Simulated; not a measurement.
# ZrSb3: a trial structure relaxed, part 3 of 3

Where does ZrSb3 go from the start given, Na3As type (P6_3/mmc, No. 194)?

DFT PBE, scalar-relativistic, plane waves, PAW. The steps go on from the part before.

### 4 Relaxing cell and atoms


input.yaml reads:

```yaml
crystal:
  lattice:
    - [5.046641528, 0.0, 0.0]
    - [-2.523320764, 4.370519767, 0.0]
    - [0.0, 0.0, 9.692355435]
  atoms:
    - { symbol: Zr, position: [0.3333333333, 0.6666666667, 0.25] }
    - { symbol: Zr, position: [0.6666666667, 0.3333333333, 0.75] }
    - { symbol: Sb, position: [0.0, 0.0, 0.25] }
    - { symbol: Sb, position: [0.0, 0.0, 0.75] }
    - { symbol: Sb, position: [0.3333333333, 0.6666666667, 0.5690161174] }
    - { symbol: Sb, position: [0.6666666667, 0.3333333333, 0.0690161174] }
    - { symbol: Sb, position: [0.3333333333, 0.6666666667, 0.9309838826] }
    - { symbol: Sb, position: [0.6666666667, 0.3333333333, 0.4309838826] }
basis:
  ecutwfc: 420
kpoints:
  mp_grid: { grid: [12, 12, 4] }
hamiltonian:
  xc: pbe
scf:
  occupations: { method: gaussian, width: 0.1 }
output:
  forces: true
  stress: true
  eigenvalues: true
relax:
  adjacent_minimum: "off"
  f_tol: 0.01
  max_steps: 80
  cell: { stress_tol: 0.05 }
```

On the command line:

```console
$ dft run input.yaml --threads 1 --pin off --max-ram 2560MiB --backend cpu --events-out ev --progress --plain --runs-dir out
```

The program printed:

```text
Warning: RAYON_NUM_THREADS=1 ignored (pool sized by the plan → 1); use --threads N
Engine: dft, x86_64-unknown-linux-gnu
Pseudopotentials: kind: paw
Pseudopotential: Zr, paw, valence charge 12, recommended cutoff 420 eV (normal), Zr.paw
Pseudopotential: Sb, paw, valence charge 15, recommended cutoff 420 eV (normal), Sb.paw
Functional definition: PBE
  parameter kappa = 0.804
  parameter beta = 0.06672455060314922
  exchange = pbe_x(kappa = kappa, mu = beta*pi^2/3)
  correlation = pbe_c(beta = beta)
Crystal: 8 atoms, lattice volume = 213.779 Å³
Basis set: ecut = 420 eV, 4227 PW (Γ), exchange–correlation on 72×72×144 points (8 copies of the dense FFT grid, shifted against one another)
Bands: 69, of which v1, the nominal top of the filled ones, is band 57 counted from 1 (56 counted from 0)
Symmetry: 24 space group operations
Space group: P63/mmc (ITA 194), of the structure as read, at distance tolerance 6.0e-5 Å
k-points: 57 of 576
Non-local potential: Zr, projectors of the file, l = 0: 3, l = 1: 2, l = 2: 2, l = 3: 2
Non-local potential: Sb, projectors of the file, l = 0: 2, l = 1: 2, l = 2: 2, l = 3: 2
PAW form: soft (Blöchl's): semilocal exchange-correlation on the pseudo side does not see the compensation charge
PAW one-centre angular grid: Zr, 590 points (default); XC on 64 Gauss nodes
PAW one-centre angular grid: Sb, 590 points (default); XC on 64 Gauss nodes
Initial density: superposition of atomic densities (neutral atoms: chi_scale 0, normalization atom), corrected by the library's trained network
Initial wavefunctions: pseudopotential atomic-orbital guess
Functional: x = pbe(κ = 0.804, μ = 0.2195149727645171), c = pbe(β = 0.06672455060314922)
SCF iter   1: F=—  HF=-47275.957558 eV  |F-HF|=—  |Δ(HF+E_count)|=         —  Δρ=3.45e-3  dr2=5.49e-2  ethr=1.77e-3  ⟨swp⟩=6.1  Hψ=15149  notcnv=0
preconditioner: auto → Kerker (q_TF=auto, 2.457 Å⁻¹)  [metal: Δε(μ)=0.026 eV  Ē_g=6.595 eV  σ=0.100 eV  W_gap=0.14  n_scr=48 (ndim 8)  ℏωp=15.7 eV  f_vac=0.003  D(μ)=6.90/eV (n_scr^D=36)]
SCF iter   2: F=—  HF=-47275.951225 eV  |F-HF|=—  |Δ(HF+E_count)|=   6.33e-3  Δρ=1.94e-3  dr2=1.66e-2  ethr=4.81e-5  ⟨swp⟩=2.0  Hψ=7354  notcnv=0
SCF iter   3: F=—  HF=-47275.950320 eV  |F-HF|=—  |Δ(HF+E_count)|=   9.05e-4  Δρ=6.05e-4  dr2=1.40e-3  ethr=1.45e-5  ⟨swp⟩=2.0  Hψ=4416  notcnv=0
SCF iter   4: F=—  HF=-47275.949957 eV  |F-HF|=—  |Δ(HF+E_count)|=   3.63e-4  Δρ=2.31e-4  dr2=1.71e-4  ethr=1.22e-6  ⟨swp⟩=2.2  Hψ=5276  notcnv=0
SCF iter   5: F=—  HF=-47275.949930 eV  |F-HF|=—  |Δ(HF+E_count)|=   2.74e-5  Δρ=1.04e-4  dr2=2.54e-5  ethr=1.50e-7  ⟨swp⟩=2.0  Hψ=6840  notcnv=0
SCF iter   6: F=—  HF=-47275.949904 eV  |F-HF|=—  |Δ(HF+E_count)|=   2.61e-5  Δρ=3.06e-5  dr2=3.80e-6  ethr=2.23e-8  ⟨swp⟩=2.0  Hψ=6822  notcnv=0
SCF iter   7: F=—  HF=-47275.949904 eV  |F-HF|=—  |Δ(HF+E_count)|=   7.91e-7  Δρ=6.95e-6  dr2=1.60e-7  ethr=3.34e-9  ⟨swp⟩=2.0  Hψ=5699  notcnv=0
SCF iter   8: F=-47275.949904 eV  HF=-47275.949904 eV  |F-HF|=1.47e-8  |Δ(HF+E_count)|=   8.26e-8  Δρ=3.08e-6  dr2=1.69e-8  ethr=8.77e-11  ⟨swp⟩=9.3  Hψ=14964  notcnv=0
SCF 1 converged in 8 iterations: F = -47275.949904 eV  dr2 = 1.69e-8
relax step   1: F+E_penalty+E_count = -47275.94990439 eV  Δ(F+E_penalty+E_count) = +0.000e0 eV  max|allowed force component| = 7.289e-3 eV/Å  Δτ_max = 0.0000 Å  P = +0.152 GPa  Ω = 213.779 Å³  (8 SCF iters, dr2 threshold 1.00e-7 eV, accepted)
Crystal: 8 atoms, lattice volume = 214.447 Å³
Basis set: ecut = 420 eV, 4263 PW (Γ), exchange–correlation on 72×72×144 points (8 copies of the dense FFT grid, shifted against one another)
Initial density: handed on by an earlier stage of this run
Initial wavefunctions: those handed on with the density
iter 1 solved again at ethr=2.60e-6 eV; its pass at ethr=3.10e-3 eV (dr2=2.96e-3 eV) is discarded
SCF iter   1: F=—  HF=-47275.952686 eV  |F-HF|=—  |Δ(HF+E_count)|=         —  Δρ=8.47e-4  dr2=2.95e-3  ethr=2.60e-6  ⟨swp⟩=2.4  Hψ=20439  notcnv=0
preconditioner: auto → Kerker (q_TF=auto, 2.456 Å⁻¹)  [metal: Δε(μ)=0.009 eV  Ē_g=6.558 eV  σ=0.100 eV  W_gap=0.05  n_scr=48 (ndim 8)  ℏωp=15.6 eV  f_vac=0.004  D(μ)=7.14/eV (n_scr^D=48)]
SCF iter   2: F=—  HF=-47275.952239 eV  |F-HF|=—  |Δ(HF+E_count)|=   4.47e-4  Δρ=5.20e-4  dr2=1.16e-3  ethr=2.59e-6  ⟨swp⟩=1.0  Hψ=3933  notcnv=0
SCF iter   3: F=—  HF=-47275.951954 eV  |F-HF|=—  |Δ(HF+E_count)|=   2.85e-4  Δρ=7.54e-5  dr2=2.19e-5  ethr=1.02e-6  ⟨swp⟩=2.0  Hψ=4627  notcnv=0
SCF iter   4: F=—  HF=-47275.951934 eV  |F-HF|=—  |Δ(HF+E_count)|=   1.99e-5  Δρ=2.05e-5  dr2=1.80e-6  ethr=1.92e-8  ⟨swp⟩=2.0  Hψ=4961  notcnv=0
iter 5 did not close the SCF: its close was put off for the readings that it lacked (scf_convergence_deferred on its scf_iter line)
SCF iter   5: F=-47275.951934 eV  HF=-47275.951934 eV  |F-HF|=3.23e-8  |Δ(HF+E_count)|=   1.19e-7  Δρ=8.86e-6  dr2=4.39e-7  ethr=1.58e-9  ⟨swp⟩=2.9  Hψ=7633  notcnv=0
SCF iter   6: F=-47275.951934 eV  HF=-47275.951934 eV  |F-HF|=1.75e-9  |Δ(HF+E_count)|=   5.70e-8  Δρ=3.22e-6  dr2=5.42e-8  ethr=3.85e-10  ⟨swp⟩=3.3  Hψ=13292  notcnv=0
SCF 2 converged in 6 iterations: F = -47275.951934 eV  dr2 = 5.42e-8
relax step   2: F+E_penalty+E_count = -47275.95193386 eV  Δ(F+E_penalty+E_count) = -2.029e-3 eV  max|allowed force component| = 1.610e-2 eV/Å  Δτ_max = 0.0007 Å  P = -0.186 GPa  Ω = 214.447 Å³  energy of the carried Pulay correction = -1.373e-4 eV  (6 SCF iters, dr2 threshold 4.66e-7 eV, accepted)
Crystal: 8 atoms, lattice volume = 213.991 Å³
Basis set: ecut = 420 eV, 4215 PW (Γ), exchange–correlation on 72×72×144 points (8 copies of the dense FFT grid, shifted against one another)
iter 1 solved again at ethr=4.62e-7 eV; its pass at ethr=3.10e-3 eV (dr2=5.27e-4 eV) is discarded
SCF iter   1: F=—  HF=-47275.953188 eV  |F-HF|=—  |Δ(HF+E_count)|=         —  Δρ=3.52e-4  dr2=6.54e-4  ethr=4.62e-7  ⟨swp⟩=2.3  Hψ=17325  notcnv=0
preconditioner: auto → Kerker (q_TF=auto, 2.456 Å⁻¹)  [metal: Δε(μ)=0.010 eV  Ē_g=6.565 eV  σ=0.100 eV  W_gap=0.06  n_scr=48 (ndim 8)  ℏωp=15.6 eV  f_vac=0.003  D(μ)=7.18/eV (n_scr^D=48)]
SCF iter   2: F=—  HF=-47275.953102 eV  |F-HF|=—  |Δ(HF+E_count)|=   8.65e-5  Δρ=2.04e-4  dr2=2.23e-4  ethr=4.62e-7  ⟨swp⟩=1.5  Hψ=4007  notcnv=0
SCF iter   3: F=—  HF=-47275.953034 eV  |F-HF|=—  |Δ(HF+E_count)|=   6.76e-5  Δρ=3.34e-5  dr2=5.65e-6  ethr=1.96e-7  ⟨swp⟩=2.0  Hψ=4458  notcnv=0
SCF iter   4: F=—  HF=-47275.953033 eV  |F-HF|=—  |Δ(HF+E_count)|=   8.92e-7  Δρ=1.20e-5  dr2=5.97e-7  ethr=4.95e-9  ⟨swp⟩=2.0  Hψ=4837  notcnv=0
iter 5 did not close the SCF: its close was put off for the readings that it lacked (scf_convergence_deferred on its scf_iter line)
SCF iter   5: F=-47275.953033 eV  HF=-47275.953033 eV  |F-HF|=1.60e-9  |Δ(HF+E_count)|=   3.74e-8  Δρ=4.95e-6  dr2=1.26e-7  ethr=5.23e-10  ⟨swp⟩=2.1  Hψ=7109  notcnv=0
SCF iter   6: F=-47275.953033 eV  HF=-47275.953033 eV  |F-HF|=1.68e-9  |Δ(HF+E_count)|=   1.77e-8  Δρ=1.73e-6  dr2=1.83e-8  ethr=1.10e-10  ⟨swp⟩=2.4  Hψ=12491  notcnv=0
SCF 3 converged in 6 iterations: F = -47275.953033 eV  dr2 = 1.83e-8
relax step   3: F+E_penalty+E_count = -47275.95303336 eV  Δ(F+E_penalty+E_count) = -1.100e-3 eV  max|allowed force component| = 6.018e-3 eV/Å  Δτ_max = 0.0009 Å  P = -0.011 GPa  Ω = 213.991 Å³  energy of the carried Pulay correction = -4.467e-5 eV  (6 SCF iters, dr2 threshold 2.64e-7 eV, accepted)
Initial wavefunctions: pseudopotential atomic-orbital guess (no wavefunctions were taken with the density)
iter 1 solved again at ethr=3.31e-7 eV; its pass at ethr=3.10e-3 eV (dr2=3.78e-4 eV) is discarded
SCF iter   1: F=—  HF=-47275.953088 eV  |F-HF|=—  |Δ(HF+E_count)|=         —  Δρ=6.52e-6  dr2=2.76e-8  ethr=3.31e-7  ⟨swp⟩=3.1  Hψ=24391  notcnv=0
eigensolver tolerance schedule: the retry pair's looser diagonalisation over-reported the residual by 13694.38 of it (diagonalisation noise at an unbounded share of the residual, at the tolerance the schedule requests for it); recorded, not acted on — ethr = c·dr2/N_el stays at c = 1.0e-1
preconditioner: auto → Kerker (q_TF=auto, 2.456 Å⁻¹)  [metal: Δε(μ)=0.013 eV  Ē_g=6.567 eV  σ=0.100 eV  W_gap=0.07  n_scr=48 (ndim 8)  ℏωp=15.6 eV  f_vac=0.003  D(μ)=7.16/eV (n_scr^D=48)]
SCF iter   2: F=—  HF=-47275.953075 eV  |F-HF|=—  |Δ(HF+E_count)|=   1.21e-5  Δρ=3.55e-6  dr2=1.40e-8  ethr=2.42e-11  ⟨swp⟩=3.8  Hψ=10304  notcnv=0
SCF iter   3: F=—  HF=-47275.953075 eV  |F-HF|=—  |Δ(HF+E_count)|=   2.53e-8  Δρ=8.72e-7  dr2=3.19e-9  ethr=1.23e-11  ⟨swp⟩=2.0  Hψ=4820  notcnv=0
SCF iter   4: F=—  HF=-47275.953075 eV  |F-HF|=—  |Δ(HF+E_count)|=  4.80e-10  Δρ=5.78e-7  dr2=8.84e-10  ethr=2.79e-12  ⟨swp⟩=2.0  Hψ=4622  notcnv=0
SCF iter   5: F=—  HF=-47275.953075 eV  |F-HF|=—  |Δ(HF+E_count)|=  4.80e-10  Δρ=1.72e-7  dr2=1.01e-10  ethr=1.00e-12  ⟨swp⟩=2.0  Hψ=4901  notcnv=0
SCF iter   6: F=-47275.953075 eV  HF=-47275.953075 eV  |F-HF|=2.18e-11  |Δ(HF+E_count)|=  7.28e-12  Δρ=3.67e-8  dr2=5.53e-12  ethr=1.00e-12  ⟨swp⟩=4.8  Hψ=12585  notcnv=0
SCF 4 converged in 6 iterations: F = -47275.953075 eV  dr2 = 5.53e-12
relax step   4: F+E_penalty+E_count = -47275.95307546 eV  Δ(F+E_penalty+E_count) = -4.210e-5 eV  max|allowed force component| = 6.016e-3 eV/Å  Δτ_max = 0.0000 Å  P = -0.011 GPa  Ω = 213.991 Å³  stress off target by 1.10e-2 GPa  SCF on the basis re-selected at this cell (its energy is not comparable with the rows above)  (6 SCF iters)
basis re-selected at this cell: Δ(F+E_penalty+E_count) = -4.210e-5 eV, ΔP = -0.000 GPa vs the last step (what re-selecting the basis moved, of the pressure what is left beyond the Pulay correction that the steps carried, after the strain that the cell walked since its last selection, with what the two solves' SCF thresholds leave and, on support functions, any second-order correction that the steps lacked; it is no measure of the basis error at this ecutwfc). This SCF's stress stands 1.10e-2 GPa from its target on what of the cell is left free (relax.cell.stress_tol is 5.00e-2 GPa) and its largest allowed force component is 6.02e-3 eV/Å (relax.f_tol is 1.00e-2 eV/Å): within both
SCF converged after 6 iterations
Free energy (F): -47275.953075 eV
Harris-Foulkes:  -47275.953075 eV  (|F-HF|=2.18e-11)
Internal energy: -47275.917287 eV  (E = F + TS)
E sigma→0 (E₀):  -47275.935181 eV
Entropy (-TS):   -0.035788 eV (-4.474 meV/atom)
Fermi energy:    11.628814 eV
--- Per-component energies (eV) ---
  E_band       = -1105.011519
  E_kinetic    = 1907.431080
  E_local      = -10343.052452  (includes V_loc(G=0)·N_el)
  E_nonlocal   = 2334.305516
  E_hartree    = 4542.603038
  E_xc         = -1154.788107
  E_vxc        = -960.639626  (∫ρ·V_xc dr)
  E_paw        = -33360.776979  (= ΣΔE_a)
  E_vpaw       = -3128.262013  (= ΣTr[D̂ρ^β])
  E_aug_tail   = 0.000040  (compensation charges beyond the density's cutoff)
  E_ewald      = -11201.639423
  E_smearing   = -0.035788  (= −TS)
  E_closure    = -0.000000  (closes the sum)
  Σ components = -47275.953075   (vs F -47275.953075, Δ=0.00e0)
--- Forces (eV/Å), atoms counted from 1 ---
  atom   1  Zr    -0.00000000     0.00000000     0.00000000
  atom   2  Zr     0.00000000    -0.00000000     0.00000000
  atom   3  Sb    -0.00000000    -0.00000000     0.00000000
  atom   4  Sb    -0.00000000     0.00000000     0.00000000
  atom   5  Sb     0.00000000     0.00000000     0.00601630
  atom   6  Sb    -0.00000000    -0.00000000     0.00601630
  atom   7  Sb    -0.00000000     0.00000000    -0.00601630
  atom   8  Sb    -0.00000000    -0.00000000    -0.00601630
  max |Σ_I F_I| component: 1.02e-16 eV/Å
--- Stress (GPa, compression-positive) ---
       -0.010529       0.000000       0.000000
        0.000000      -0.010529       0.000000
        0.000000       0.000000      -0.011037
  P = ⅓ Tr σ = -0.0107 GPa (-0.107 kbar)
--- Band table (eV; the first three rows and the last of 57) ---
  k-point 0: bands = ["-37.5874", "-37.5873", "-17.4686", "-17.4686", "-17.4678", "-17.4678", "-17.4489", "-17.4489", "-17.4459", "-17.4459", "-17.3838", "-17.3838", "-17.3779", "-17.3757", "-17.3757", "-17.3667", "-17.3643", "-17.3623", "-17.3623", "-17.3536", "-17.3536", "-17.3468", "-17.0490", "-17.0482", "-17.0075", "-17.0075", "-17.0074", "-17.0074", "-16.9722", "-16.9722", "-16.9706", "-16.9706", "-15.6421", "-15.6288", "-15.5939", "-15.5939", "-15.5914", "-15.5914", "-0.2697", "1.0801", "1.2135", "3.5771", "4.6440", "5.0824", "7.9641", "7.9641", "8.1389", "8.1389", "8.8920", "8.9316", "8.9316", "9.1439", "9.7221", "10.1225", "10.1225", "10.9182", "11.8425", "11.8425", "12.1031", "12.1031", "12.8786", "13.1017", "13.1017", "13.6274", "13.6274", "13.7385", "13.8210", "14.4149", "14.4149"]
  k-point 1: bands = ["-37.5873", "-37.5873", "-17.4685", "-17.4685", "-17.4679", "-17.4679", "-17.4485", "-17.4485", "-17.4463", "-17.4463", "-17.3829", "-17.3829", "-17.3800", "-17.3774", "-17.3774", "-17.3763", "-17.3605", "-17.3605", "-17.3546", "-17.3546", "-17.3537", "-17.3455", "-17.0489", "-17.0483", "-17.0075", "-17.0075", "-17.0074", "-17.0074", "-16.9720", "-16.9720", "-16.9708", "-16.9708", "-15.6402", "-15.6308", "-15.5936", "-15.5936", "-15.5918", "-15.5918", "-0.1733", "0.5574", "1.8312", "3.2276", "4.8062", "5.0673", "7.9720", "7.9720", "8.0844", "8.0844", "9.0989", "9.0989", "9.1572", "9.2362", "9.5650", "9.9071", "9.9071", "11.0338", "11.8969", "12.0155", "12.0155", "12.3110", "12.3110", "12.9318", "12.9318", "13.1545", "13.2240", "13.2240", "14.7545", "14.7840", "14.7840"]
  k-point 2: bands = ["-37.5873", "-37.5873", "-17.4682", "-17.4682", "-17.4682", "-17.4682", "-17.4474", "-17.4474", "-17.4474", "-17.4474", "-17.3813", "-17.3813", "-17.3805", "-17.3805", "-17.3805", "-17.3805", "-17.3572", "-17.3572", "-17.3572", "-17.3572", "-17.3464", "-17.3464", "-17.0487", "-17.0487", "-17.0075", "-17.0075", "-17.0075", "-17.0075", "-16.9714", "-16.9714", "-16.9714", "-16.9714", "-15.6356", "-15.6356", "-15.5927", "-15.5927", "-15.5927", "-15.5927", "0.1090", "0.1090", "2.5532", "2.5532", "4.9905", "4.9905", "8.0085", "8.0085", "8.0085", "8.0085", "9.2937", "9.2937", "9.4819", "9.4819", "9.4819", "9.4819", "10.1552", "10.1552", "12.2097", "12.2097", "12.4500", "12.4500", "12.4500", "12.4500", "12.7436", "12.7436", "12.7436", "12.7436", "15.2095", "15.2095", "15.2095"]
  k-point 56: bands = ["-37.5871", "-37.5871", "-17.4805", "-17.4805", "-17.4471", "-17.4471", "-17.4467", "-17.4467", "-17.4209", "-17.4209", "-17.3978", "-17.3978", "-17.3898", "-17.3898", "-17.3893", "-17.3893", "-17.3590", "-17.3590", "-17.3572", "-17.3572", "-17.3394", "-17.3394", "-17.0619", "-17.0619", "-17.0102", "-17.0102", "-17.0095", "-17.0095", "-16.9543", "-16.9543", "-16.9386", "-16.9386", "-15.6309", "-15.6309", "-15.6254", "-15.6254", "-15.6248", "-15.6248", "1.8539", "1.8539", "2.4314", "2.4314", "2.4407", "2.4407", "7.3628", "7.3628", "7.3927", "7.3927", "7.7231", "7.7231", "10.1533", "10.1533", "10.6860", "10.6860", "10.8832", "10.8832", "12.4240", "12.4240", "12.4622", "12.4622", "13.2195", "13.2195", "13.6963", "13.6963", "14.6012", "14.6012", "15.3436", "15.3436", "15.7244"]
--- Relaxed structure (3 steps of the walk, 3 accepted, 1 SCFs on fresh bases) ---
  F+E_penalty+E_count = -47275.95307546 eV   max|allowed force component| = 6.016e-3 eV/Å   (the final SCF, on the basis selected at the relaxed cell)
  cell:  # Å, volume = 213.9908 Å³
    - [5.062217356235498, 0.0, 0.0]
    - [-2.531108678117749, 4.384008829978441, 0.0]
    - [0.0, 0.0, 9.642348249464618]
  atoms:
    - { symbol: Zr, position: [0.33333333333333337, 0.6666666666666667, 0.25] }
    - { symbol: Zr, position: [0.6666666666666667, 0.33333333333333337, 0.7500000000000001] }
    - { symbol: Sb, position: [-2.0955070927613806e-33, -3.936596809305218e-33, 0.25] }
    - { symbol: Sb, position: [1.7823345402855507e-33, 3.819086456788645e-33, 0.7500000000000001] }
    - { symbol: Sb, position: [0.33333333333333337, 0.6666666666666667, 0.569175971870442] }
    - { symbol: Sb, position: [0.6666666666666667, 0.33333333333333337, 0.06917597187044196] }
    - { symbol: Sb, position: [0.33333333333333337, 0.6666666666666667, 0.930824028129558] }
    - { symbol: Sb, position: [0.6666666666666667, 0.33333333333333337, 0.43082402812955806] }
```

It took 2.8 min on 1 thread of Intel Xeon Platinum 8488C (Sapphire Rapids), shared host; peak memory 0.9 GiB.

Step by step:

| step | E - E(step 1) (eV/cell) | largest force component (eV/Å) | pressure (GPa) | volume (Å³) |
| --- | --- | --- | --- | --- |
| 1 | 0.0000 | 0.0073 | 0.15 | 213.78 |
| 2 | -0.0020 | 0.0161 | -0.19 | 214.45 |
| 3 | -0.0031 | 0.0060 | -0.01 | 213.99 |
| 4 | -0.0032 | 0.0060 | -0.01 | 213.99 |

Step 1 is the start. Step 4 repeats the geometry before it on a plane-wave basis chosen anew for that cell, so its energy need not be comparable with the rows above.

|  | before | after | change |
| --- | --- | --- | --- |
| a (Å) | 5.047 | 5.062 | +0.3 % |
| b (Å) | 5.047 | 5.062 | +0.3 % |
| c (Å) | 9.692 | 9.642 | -0.5 % |
| volume (Å³/atom) | 26.72 | 26.75 | +0.1 % |
| shortest distance (Å) | 2.914 | 2.923 | +0.3 % |
| space group (0.01 Å) | P6_3/mmc | P6_3/mmc | same |

Forces and stress were held to the start's 24 operations: a distortion of lower symmetry was not tested.

### 5 Variant: dr2_threshold 1.0e-08

input.yaml reads:

```yaml
crystal:
  lattice:
    - [5.0622173562, 0.0, 0.0]
    - [-2.5311086781, 4.38400883, 0.0]
    - [0.0, 0.0, 9.6423482495]
  atoms:
    - { symbol: Zr, position: [0.3333333333, 0.6666666667, 0.25] }
    - { symbol: Zr, position: [0.6666666667, 0.3333333333, 0.75] }
    - { symbol: Sb, position: [0.0, 0.0, 0.25] }
    - { symbol: Sb, position: [0.0, 0.0, 0.75] }
    - { symbol: Sb, position: [0.3333333333, 0.6666666667, 0.5691759719] }
    - { symbol: Sb, position: [0.6666666667, 0.3333333333, 0.0691759719] }
    - { symbol: Sb, position: [0.3333333333, 0.6666666667, 0.9308240281] }
    - { symbol: Sb, position: [0.6666666667, 0.3333333333, 0.4308240281] }
basis:
  ecutwfc: 420
kpoints:
  mp_grid: { grid: [12, 12, 4] }
hamiltonian:
  xc: pbe
scf:
  occupations: { method: gaussian, width: 0.1 }
  convergence: { dr2_threshold: 1.0e-08 }
output:
  forces: true
  eigenvalues: true
  stress: true
```

On the command line:

```console
$ dft run input.yaml --threads 1 --pin off --max-ram 2560MiB --backend cpu --events-out ev --progress --plain --runs-dir out
```

The program printed, shortened:

```text
Warning: output.stress: scf.convergence.dr2_threshold = 1e-8 eV is looser than the 8e-10 eV advised for a printed stress (1e-10 eV for each atom of the cell: 8). What an SCF threshold leaves in a stress goes as its square root, and in the free energy as the threshold itself, and one [...]
Warning: RAYON_NUM_THREADS=1 ignored (pool sized by the plan → 1); use --threads N
[...]
[... 3 set-up lines as earlier in the session ...]
[...]
  atom   2  Zr    -0.00000000     0.00000000    -0.00000000
  atom   3  Sb     0.00000000     0.00000000    -0.00000000
  atom   4  Sb    -0.00000000    -0.00000000     0.00000000
  atom   5  Sb     0.00000000    -0.00000000     0.00601555
  atom   6  Sb     0.00000000     0.00000000     0.00601555
  atom   7  Sb    -0.00000000    -0.00000000    -0.00601555
  atom   8  Sb    -0.00000000     0.00000000    -0.00601555
[...]
--- Stress (GPa, compression-positive) ---
       -0.010519       0.000000      -0.000000
        0.000000      -0.010519       0.000000
       -0.000000       0.000000      -0.011029
  P = ⅓ Tr σ = -0.0107 GPa (-0.107 kbar)
--- Band table (eV; the first three rows and the last of 57) ---
[...]
```

Wall time 41 s (1 thread of Intel Xeon Platinum 8488C (Sapphire Rapids), shared host); peak memory 0.88 GiB.

| run | ending | energy change | pressure (GPa) | gap (eV) | force (eV/Å) | cycles | time |
| --- | --- | --- | --- | --- | --- | --- | --- |
| step 4 | converged | 0 | 0.0 | 0.00 | 0.01 | - | 2.8 min |
| variant | converged | 0.0 meV/atom | 0.0 | 0.00 | 0.01 | 9 | 41 s |

The changed convergence setting doesn't alter the result here (within 0.5 meV/atom).

### 6 Results

The summary covers parts 1 to 3. Changes of volume or cell count from the first structure of part 1.

Formation energies count from the elements, computed with the same settings in runs not shown here.

```
                          quantity                                                                       value
                              cell  a = 5.062 Å, b = 5.062 Å, c = 9.642 Å, α = 90.00°, β = 90.00°, γ = 120.00°
                       space group                                                          P6_3/mmc (No. 194)
                            volume                                                               26.75 Å³/atom
                   gap on the mesh                                                                none (metal)
formation energy from the elements                                                              -0.167 eV/atom
```

**Reading.** The space group stayed P6_3/mmc, and from the first guess the volume went from 28.88 to 26.75 Å³/atom. With -0.17 eV/atom it lies under the elements, which doesn't yet make it stable against other compounds of them. Spin-orbit coupling is left out for Sb.
